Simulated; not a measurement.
CH5GeNS2, SMILES NC1[S][GeH2][S]1: vertical energies of changing the electron count, run with an electronic-structure code through its Python package.

`ch5gens2_ip.py`:
```python
import dft as az

BASIS_SET = "6-31G*"
FUNCTIONAL = "HF"


def single_point(molecule, charge=0, unpaired=0):
    calc = molecule.calculation().basis(gaussian=BASIS_SET).functional(FUNCTIONAL)
    if charge:
        calc = calc.charge(charge)
    if unpaired:
        calc = calc.spin("collinear", total=unpaired)
    return calc.run().report["free_energy_ev"]

GEOMETRY = """
N    -0.95100    1.48010    0.27130
C    -0.75580    0.08590    0.24660
S    -0.32840   -0.45370   -1.47000
Ge    1.64000   -1.07380   -0.49280
S     0.67170   -0.31980    1.33630
H    -1.82700    1.72860   -0.35310
H    -1.25690    1.79520    1.23350
H    -1.61670   -0.44740    0.57910
H     2.78400   -0.22110   -0.90720
H     1.72330   -2.62520   -0.44070
"""

mol = az.Crystal.molecule()
for line in GEOMETRY.strip().splitlines():
    symbol, *xyz = line.split()
    mol = mol.atom(symbol, [float(v) for v in xyz])

parent = single_point(mol, 0, 0)
cation = single_point(mol, 1, 1)
print(f"E(N)   = {parent:.5f} eV")
print(f"E(N-1) = {cation:.5f} eV  (1 unpaired)")
print(f"vertical ionisation energy {cation - parent:.3f} eV")
```

What does it cost to change the electron count at this fixed geometry?

At this unrelaxed geometry removing an electron costs 7.99 eV.

What the script printed:

Running `python ch5gens2_ip.py` prints:
```text
E(N)   = -80690.48795 eV
E(N-1) = -80682.50261 eV  (1 unpaired)
vertical ionisation energy 7.985 eV
```

Caveats:
- Total energies depend on the basis set; only differences at equal settings carry meaning.
- The geometry is a force-field or estimated start, not a minimum of this method, and the basis set is short of its limit. All parts are taken at fixed geometry, without zero-point energy. At an unrelaxed start these energies can be a whole eV from those at the minimum, and a small affinity can change sign.
- Hartree-Fock leaves correlation out, so bond, atomisation and ionisation energies come out well too low.
- Hardware and time: 24 s on 1 thread of Arm Neoverse V2, with other jobs on the host, peak memory 0.55 GiB.
